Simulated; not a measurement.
**BH₅SSe: a reaction over two bond lengths**

A grid of calculations on the system BH₃S + H₂Se, to see where the energy is lowest and how it rises around there.

Computed with an electronic-structure code. Level: RKS PBE-D4/def2-SVP.

### 1 Reference run: BH₅SSe, relaxed

input.yaml

```yaml
crystal:
  periodic: [false, false, false]
  atoms:
    - { symbol: B, position_ang: [-0.729387, -0.576124, -0.174187] }
    - { symbol: S, position_ang: [1.081863, -0.146628, -1.355736] }
    - { symbol: H, position_ang: [-0.620699, -1.704918, 0.247672] }
    - { symbol: H, position_ang: [-1.691387, -0.116397, -0.747094] }
    - { symbol: H, position_ang: [1.095735, 0.845616, 0.134046] }
    - { symbol: Se, position_ang: [-0.233399, 0.917427, 1.613819] }
    - { symbol: H, position_ang: [0.527254, 0.883936, -2.054502] }
    - { symbol: H, position_ang: [0.570019, -0.102912, 2.335882] }
basis:
  gaussian: { orbitals: def2-SVP }
hamiltonian:
  xc: pbe
  dispersion: d4
output:
  forces: true
relax:
  f_tol: 0.02
  max_steps: 120
  constraints:
    - { distance: [0, 5] }
    - { distance: [1, 4] }
    - { distance: [0, 1] }
    - { distance: [4, 5] }
  escape_saddle: false
```

The run is started by

```sh
$ dft run input.yaml --threads 1 --pin off --max-ram 2560MiB --backend cpu --events-out ev --progress --plain --runs-dir out
```

The program printed:

```text
Warning: RAYON_NUM_THREADS=1 ignored (pool sized by the plan → 1); use --threads N
The last accepted step is kept in <dir> (removed where the run ends without a failure and the disk answers)
Engine: dft, x86_64-unknown-linux-gnu
Functional definition: PBE
  parameter kappa = 0.804
  parameter beta = 0.06672455060314922
  exchange = pbe_x(kappa = kappa, mu = beta*pi^2/3)
  correlation = pbe_c(beta = beta)
995 factors; their error is unknown
mean field evaluation 1: about -76911.4123 eV, gradient 2.9e1 eV
mean field evaluation 2: about -76907.6371 eV, gradient 4.1e1 eV
mean field evaluation 4: about -76914.3274 eV, gradient 3.8e0 eV
mean field evaluation 8: about -76914.2600 eV, gradient 1.0e-1 eV
mean field evaluation 16: about -76914.2601 eV, gradient 3.9e-5 eV
mean field -76914.26007239 eV, -2826.5469233022 hartree, gradient 3.9e-5 eV, S^2 0.000000; 0 other end points of the search recorded, 0 dependent functions left out
the calculation of the forces begins
reference -76914.26010213 eV, -2826.5469243954 hartree; 30, 30 occupied and 59, 59 virtual orbitals, 995 factors
relax step   1: F+E_penalty+E_count = -76914.43181551 eV  Δ(F+E_penalty+E_count) = +0.000e0 eV  max|allowed force component| = 7.801e-3 eV/Å  Δτ_max = 0.0000 Å  (26 SCF iters, accepted)
  distance B 0 - Se 5 held at 2.381945 Å   reaction = +1.1806e0 eV/Å
  distance S 1 - H 4 held at 1.790025 Å   reaction = +1.1924e0 eV/Å
  distance B 0 - S 1 held at 2.204802 Å   reaction = +1.1725e0 eV/Å
  distance H 4 - Se 5 held at 1.990347 Å   reaction = +9.6610e-1 eV/Å
Total energy: -76914.43184526 eV, -2826.5532358388 hartree
Atom 0 at    -0.729387    -0.576124    -0.174187 Å, force     1.211831     0.969076     0.257883 eV/Å
Atom 1 at     1.081863    -0.146628    -1.355736 Å, force    -0.950488     0.426696     1.619421 eV/Å
Atom 2 at    -0.620699    -1.704918     0.247672 Å, force    -0.002297     0.005754    -0.000748 eV/Å
Atom 3 at    -1.691387    -0.116397    -0.747094 Å, force    -0.000514    -0.005914    -0.002745 eV/Å
Atom 4 at     1.095735     0.845616     0.134046 Å, force    -0.654243    -0.628331    -0.277840 eV/Å
Atom 5 at    -0.233399     0.917427     1.613819 Å, force     0.406152    -0.778927    -1.602115 eV/Å
Atom 6 at     0.527254     0.883936    -2.054502 Å, force    -0.004848     0.007801     0.000067 eV/Å
Atom 7 at     0.570019    -0.102912     2.335882 Å, force    -0.005593     0.003844     0.006077 eV/Å
Dipole moment:     0.163814     0.154499    -0.066388 e Å
```

Wall time 1.4 s (1 thread of Intel Xeon 6975P-C (Granite Rapids), shared host); peak memory 0.13 GiB.

### 2 The grid

First coordinate, distance B1–Se6 (bond that forms): 10 values from 1.836 to 3.036 Å. Second coordinate, distance B1–S2 (bond that breaks): 10 values from 1.701 to 3.501 Å.

Relaxed at each point: all other coordinates. Energies count from a guessed transition structure relaxed with its forming and breaking bonds held. Points are written as (first, second).

Below, 3 of the grid's runs; all are launched alike.

### 3 Point (1.913 Å, 2.785 Å)

input.yaml

```yaml
crystal:
  periodic: [false, false, false]
  atoms:
    - { symbol: B, position_ang: [-1.022355, -0.353703, 0.27506] }
    - { symbol: S, position_ang: [1.196124, -0.689118, -1.374811] }
    - { symbol: H, position_ang: [-1.018257, -1.562284, 0.409612] }
    - { symbol: H, position_ang: [-1.561882, 0.175466, -0.674761] }
    - { symbol: H, position_ang: [-0.596546, 2.001094, 1.214323] }
    - { symbol: Se, position_ang: [-0.372028, 0.643541, 1.77244] }
    - { symbol: H, position_ang: [1.408967, 0.655888, -1.352188] }
    - { symbol: H, position_ang: [1.965974, -0.870882, -0.269776] }
basis:
  gaussian: { orbitals: def2-SVP }
hamiltonian:
  xc: pbe
  dispersion: d4
output:
  forces: true
relax:
  f_tol: 0.015
  max_steps: 60
  escape_saddle: false
  constraints: [{ distance: [0, 5] }, { distance: [0, 1] }]
```

The run is started by

```sh
$ dft run input.yaml --threads 1 --pin off --max-ram 2560MiB --backend cpu --events-out ev --progress --plain --runs-dir out
```

The program printed:

```text
Warning: RAYON_NUM_THREADS=1 ignored (pool sized by the plan → 1); use --threads N
[... 7 set-up lines as earlier in the session ...]
995 factors; their error is unknown
mean field evaluation 1: about -76911.5888 eV, gradient 3.2e1 eV
mean field evaluation 2: about -76907.7787 eV, gradient 4.4e1 eV
mean field evaluation 4: about -76915.0283 eV, gradient 1.7e0 eV
mean field evaluation 8: about -76915.0363 eV, gradient 3.3e-2 eV
mean field evaluation 16: about -76914.9172 eV, gradient 6.0e-5 eV
mean field -76914.91715334 eV, -2826.5710705820 hartree, gradient 6.0e-5 eV, S^2 0.000000; 0 other end points of the search recorded, 0 dependent functions left out
the calculation of the forces begins
reference -76914.91718475 eV, -2826.5710717361 hartree; 30, 30 occupied and 59, 59 virtual orbitals, 995 factors
relax step   1: F+E_penalty+E_count = -76915.07562123 eV  Δ(F+E_penalty+E_count) = +0.000e0 eV  max|allowed force component| = 1.779e-1 eV/Å  Δτ_max = 0.0000 Å  (26 SCF iters, accepted)
  distance B 0 - Se 5 held at 1.913000 Å   reaction = -5.3783e-1 eV/Å
  distance B 0 - S 1 held at 2.785000 Å   reaction = +2.4618e-1 eV/Å
these checks for a lower state are left out or cut short: starts, cluster_reference, orbital_swaps, neighbouring_geometries, increment
995 factors; their error is unknown
mean field -76914.90521314 eV, -2826.5706317878 hartree, gradient 1.0e-5 eV, S^2 0.000000; 0 other end points of the search recorded, 0 dependent functions left out
the calculation of the forces begins
reference -76914.90524479 eV, -2826.5706329508 hartree; 30, 30 occupied and 59, 59 virtual orbitals, 995 factors
relax step   2: F+E_penalty+E_count = -76915.06080957 eV  Δ(F+E_penalty+E_count) = +1.481e-2 eV  max|allowed force component| = 3.703e-1 eV/Å  Δτ_max = 0.0977 Å  (28 SCF iters, rejected (line search))
  distance B 0 - Se 5 held at 1.913000 Å   reaction = -6.2986e-1 eV/Å
  distance B 0 - S 1 held at 2.785000 Å   reaction = -7.4765e-2 eV/Å
these checks for a lower state are left out or cut short: starts, cluster_reference, orbital_swaps, neighbouring_geometries, increment
995 factors; their error is unknown
mean field -76914.93063251 eV, -2826.5715659323 hartree, gradient 8.4e-5 eV, S^2 0.000000; 0 other end points of the search recorded, 0 dependent functions left out
the calculation of the forces begins
reference -76914.93066406 eV, -2826.5715670918 hartree; 30, 30 occupied and 59, 59 virtual orbitals, 995 factors
relax step   3: F+E_penalty+E_count = -76915.08765209 eV  Δ(F+E_penalty+E_count) = -1.203e-2 eV  max|allowed force component| = 8.008e-2 eV/Å  Δτ_max = 0.0419 Å  (24 SCF iters, accepted)
  distance B 0 - Se 5 held at 1.913000 Å   reaction = -5.5697e-1 eV/Å
  distance B 0 - S 1 held at 2.785000 Å   reaction = +1.1474e-1 eV/Å
these checks for a lower state are left out or cut short: starts, cluster_reference, orbital_swaps, neighbouring_geometries, increment
995 factors; their error is unknown
mean field evaluation 32: about -76914.9312 eV, gradient 2.2e-4 eV
mean field -76914.93121497 eV, -2826.5715873373 hartree, gradient 1.8e-5 eV, S^2 0.000000; 0 other end points of the search recorded, 0 dependent functions left out
the calculation of the forces begins
reference -76914.93124652 eV, -2826.5715884967 hartree; 30, 30 occupied and 59, 59 virtual orbitals, 995 factors
relax step   4: F+E_penalty+E_count = -76915.08816989 eV  Δ(F+E_penalty+E_count) = -5.178e-4 eV  max|allowed force component| = 1.228e-2 eV/Å  Δτ_max = 0.0067 Å  (22 SCF iters, accepted)
  distance B 0 - Se 5 held at 1.913000 Å   reaction = -5.1960e-1 eV/Å
  distance B 0 - S 1 held at 2.785000 Å   reaction = +1.2396e-1 eV/Å
995 factors; their error is unknown
mean field -76914.93121497 eV, -2826.5715873373 hartree, gradient 1.8e-5 eV, S^2 0.000000; 1 other end points of the search recorded, 0 dependent functions left out
the calculation of the forces begins
reference -76914.93124652 eV, -2826.5715884968 hartree; 30, 30 occupied and 59, 59 virtual orbitals, 995 factors
Total energy: -76915.08820144 eV, -2826.5773564835 hartree
Atom 0 at    -1.003106    -0.355448     0.262994 Å, force    -0.078689    -0.298146    -0.491364 eV/Å
Atom 1 at     1.213397    -0.693093    -1.389077 Å, force    -0.105379     0.019041     0.069585 eV/Å
Atom 2 at    -1.047399    -1.556910     0.433179 Å, force     0.010663     0.011873     0.005563 eV/Å
Atom 3 at    -1.587244     0.183958    -0.651808 Å, force     0.010347     0.006736     0.012016 eV/Å
Atom 4 at    -0.625453     2.007290     1.230592 Å, force    -0.001258     0.002422     0.002251 eV/Å
Atom 5 at    -0.391970     0.643091     1.775938 Å, force     0.159111     0.264739     0.398660 eV/Å
Atom 6 at     1.447147     0.647971    -1.372229 Å, force     0.000602    -0.003638    -0.002021 eV/Å
Atom 7 at     1.994624    -0.876857    -0.289689 Å, force     0.004602    -0.003027     0.005311 eV/Å
Dipole moment:     0.399008     0.209043    -0.142039 e Å
```

Wall time 11 s (1 thread of Intel Xeon 6975P-C (Granite Rapids), shared host); peak memory 0.14 GiB.

Along the way: (the energy doesn't fall at every step)

| step | energy from step 1 (eV) | largest force component (eV/Å) |
| --- | --- | --- |
| 1 | 0.0000 | 0.1779 |
| 2 | 0.0148 | 0.3703 |
| 3 | -0.0120 | 0.0801 |
| 4 | -0.0125 | 0.0123 |

Distances of close pairs at the start and the end, largest changes first:

| bond | before (Å) | after (Å) | change (Å) |
| --- | --- | --- | --- |
| H5–Se6 | 1.485 | 1.488 | +0.003 |
| S2–H8 | 1.359 | 1.361 | +0.002 |
| B1–H3 | 1.216 | 1.214 | -0.002 |
| B1–H4 | 1.214 | 1.212 | -0.002 |
| S2–H7 | 1.362 | 1.361 | -0.001 |
| B1–Se6 | 1.913 | 1.913 | +0.000 |

Energy on the map's scale: −0.66 eV.

### 4 The run at (1.913 Å, 3.016 Å)

input.yaml

```yaml
crystal:
  periodic: [false, false, false]
  atoms:
    - { symbol: B, position_ang: [-1.10087, -0.349111, 0.321269] }
    - { symbol: S, position_ang: [1.307518, -0.705427, -1.458888] }
    - { symbol: H, position_ang: [-1.04768, -1.557019, 0.433365] }
    - { symbol: H, position_ang: [-1.58782, 0.184249, -0.652099] }
    - { symbol: H, position_ang: [-0.625453, 2.00729, 1.230592] }
    - { symbol: Se, position_ang: [-0.387279, 0.650843, 1.787709] }
    - { symbol: H, position_ang: [1.446956, 0.646034, -1.37236] }
    - { symbol: H, position_ang: [1.994624, -0.876857, -0.289689] }
basis:
  gaussian: { orbitals: def2-SVP }
hamiltonian:
  xc: pbe
  dispersion: d4
output:
  forces: true
relax:
  f_tol: 0.015
  max_steps: 60
  escape_saddle: false
  constraints: [{ distance: [0, 5] }, { distance: [0, 1] }]
```

The run is started by

```sh
$ dft run input.yaml --threads 1 --pin off --max-ram 2560MiB --backend cpu --events-out ev --progress --plain --runs-dir out
```

The program printed:

```text
Warning: RAYON_NUM_THREADS=1 ignored (pool sized by the plan → 1); use --threads N
[... 7 set-up lines as earlier in the session ...]
995 factors; their error is unknown
mean field evaluation 1: about -76911.3737 eV, gradient 3.3e1 eV
mean field evaluation 2: about -76907.1252 eV, gradient 4.6e1 eV
mean field evaluation 4: about -76914.9985 eV, gradient 1.7e0 eV
mean field evaluation 8: about -76914.8873 eV, gradient 2.9e-2 eV
mean field -76914.88730919 eV, -2826.5699738296 hartree, gradient 4.2e-5 eV, S^2 0.000000; 0 other end points of the search recorded, 0 dependent functions left out
the calculation of the forces begins
reference -76914.88734063 eV, -2826.5699749851 hartree; 30, 30 occupied and 59, 59 virtual orbitals, 995 factors
relax step   1: F+E_penalty+E_count = -76915.03941492 eV  Δ(F+E_penalty+E_count) = +0.000e0 eV  max|allowed force component| = 2.975e-1 eV/Å  Δτ_max = 0.0000 Å  (24 SCF iters, accepted)
  distance B 0 - Se 5 held at 1.912999 Å   reaction = -3.2991e-1 eV/Å
  distance B 0 - S 1 held at 3.015999 Å   reaction = +3.1683e-1 eV/Å
these checks for a lower state are left out or cut short: starts, cluster_reference, orbital_swaps, neighbouring_geometries, increment
995 factors; their error is unknown
mean field evaluation 16: about -76914.9160 eV, gradient 6.8e0 eV
mean field -76914.86235039 eV, -2826.5690566108 hartree, gradient 1.7e-5 eV, S^2 0.000000; 0 other end points of the search recorded, 0 dependent functions left out
the calculation of the forces begins
reference -76914.86238210 eV, -2826.5690577760 hartree; 30, 30 occupied and 59, 59 virtual orbitals, 995 factors
relax step   2: F+E_penalty+E_count = -76915.01063285 eV  Δ(F+E_penalty+E_count) = +2.878e-2 eV  max|allowed force component| = 5.211e-1 eV/Å  Δτ_max = 0.1177 Å  (26 SCF iters, rejected (line search))
  distance B 0 - Se 5 held at 1.912999 Å   reaction = -5.3103e-1 eV/Å
  distance B 0 - S 1 held at 3.015999 Å   reaction = -1.7914e-1 eV/Å
these checks for a lower state are left out or cut short: starts, cluster_reference, orbital_swaps, neighbouring_geometries, increment
995 factors; their error is unknown
mean field -76914.90768077 eV, -2826.5707224713 hartree, gradient 7.7e-5 eV, S^2 0.000000; 0 other end points of the search recorded, 0 dependent functions left out
the calculation of the forces begins
reference -76914.90771239 eV, -2826.5707236334 hartree; 30, 30 occupied and 59, 59 virtual orbitals, 995 factors
relax step   3: F+E_penalty+E_count = -76915.05807516 eV  Δ(F+E_penalty+E_count) = -1.866e-2 eV  max|allowed force component| = 1.252e-1 eV/Å  Δτ_max = 0.0536 Å  (23 SCF iters, accepted)
  distance B 0 - Se 5 held at 1.912999 Å   reaction = -3.9749e-1 eV/Å
  distance B 0 - S 1 held at 3.015999 Å   reaction = +1.0640e-1 eV/Å
these checks for a lower state are left out or cut short: starts, cluster_reference, orbital_swaps, neighbouring_geometries, increment
995 factors; their error is unknown
mean field evaluation 32: about -76914.9087 eV, gradient 6.7e-5 eV
mean field -76914.90871415 eV, -2826.5707604474 hartree, gradient 6.7e-5 eV, S^2 0.000000; 0 other end points of the search recorded, 0 dependent functions left out
the calculation of the forces begins
reference -76914.90874574 eV, -2826.5707616084 hartree; 30, 30 occupied and 59, 59 virtual orbitals, 995 factors
relax step   4: F+E_penalty+E_count = -76915.05922327 eV  Δ(F+E_penalty+E_count) = -1.148e-3 eV  max|allowed force component| = 1.477e-2 eV/Å  Δτ_max = 0.0096 Å  (26 SCF iters, accepted)
  distance B 0 - Se 5 held at 1.912999 Å   reaction = -3.3697e-1 eV/Å
  distance B 0 - S 1 held at 3.015999 Å   reaction = +1.2403e-1 eV/Å
995 factors; their error is unknown
mean field -76914.90871415 eV, -2826.5707604474 hartree, gradient 6.7e-5 eV, S^2 0.000000; 1 other end points of the search recorded, 0 dependent functions left out
the calculation of the forces begins
reference -76914.90874574 eV, -2826.5707616084 hartree; 30, 30 occupied and 59, 59 virtual orbitals, 995 factors
Total energy: -76915.05925486 eV, -2826.5762927163 hartree
Atom 0 at    -1.072021    -0.352053     0.303299 Å, force    -0.030623    -0.203757    -0.344742 eV/Å
Atom 1 at     1.338529    -0.707837    -1.474036 Å, force    -0.090878     0.013706     0.087867 eV/Å
Atom 2 at    -1.085409    -1.554941     0.459769 Å, force     0.011910     0.011839     0.009302 eV/Å
Atom 3 at    -1.624411     0.190840    -0.627620 Å, force     0.010492     0.009495     0.013997 eV/Å
Atom 4 at    -0.646655     2.012347     1.243428 Å, force    -0.000515     0.002510     0.002237 eV/Å
Atom 5 at    -0.401969     0.649961     1.788749 Å, force     0.109408     0.168031     0.247473 eV/Å
Atom 6 at     1.477983     0.643390    -1.389293 Å, force    -0.000119    -0.002722    -0.001493 eV/Å
Atom 7 at     2.013949    -0.881705    -0.304397 Å, force    -0.009675     0.000897    -0.014640 eV/Å
Dipole moment:     0.307982     0.241607    -0.045901 e Å
```

Run time: 10 s. Hardware: 1 thread of Intel Xeon 6975P-C (Granite Rapids), shared host; peak memory 0.13 GiB.

Along the way: (the energy doesn't fall at every step)

| step | energy from step 1 (eV) | largest force component (eV/Å) |
| --- | --- | --- |
| 1 | 0.0000 | 0.2975 |
| 2 | 0.0288 | 0.5211 |
| 3 | -0.0187 | 0.1252 |
| 4 | -0.0198 | 0.0148 |

Close pairs (by a distance rule), those that changed most:

| bond | before (Å) | after (Å) | change (Å) |
| --- | --- | --- | --- |
| S2–H8 | 1.367 | 1.362 | -0.005 |
| H5–Se6 | 1.486 | 1.488 | +0.002 |
| B1–H3 | 1.214 | 1.213 | -0.001 |
| B1–H4 | 1.212 | 1.211 | -0.001 |
| S2–H7 | 1.361 | 1.361 | -0.000 |
| B1–Se6 | 1.913 | 1.913 | +0.000 |

Energy on the map's scale: −0.63 eV.

(Part 1 of 2 ends here.)
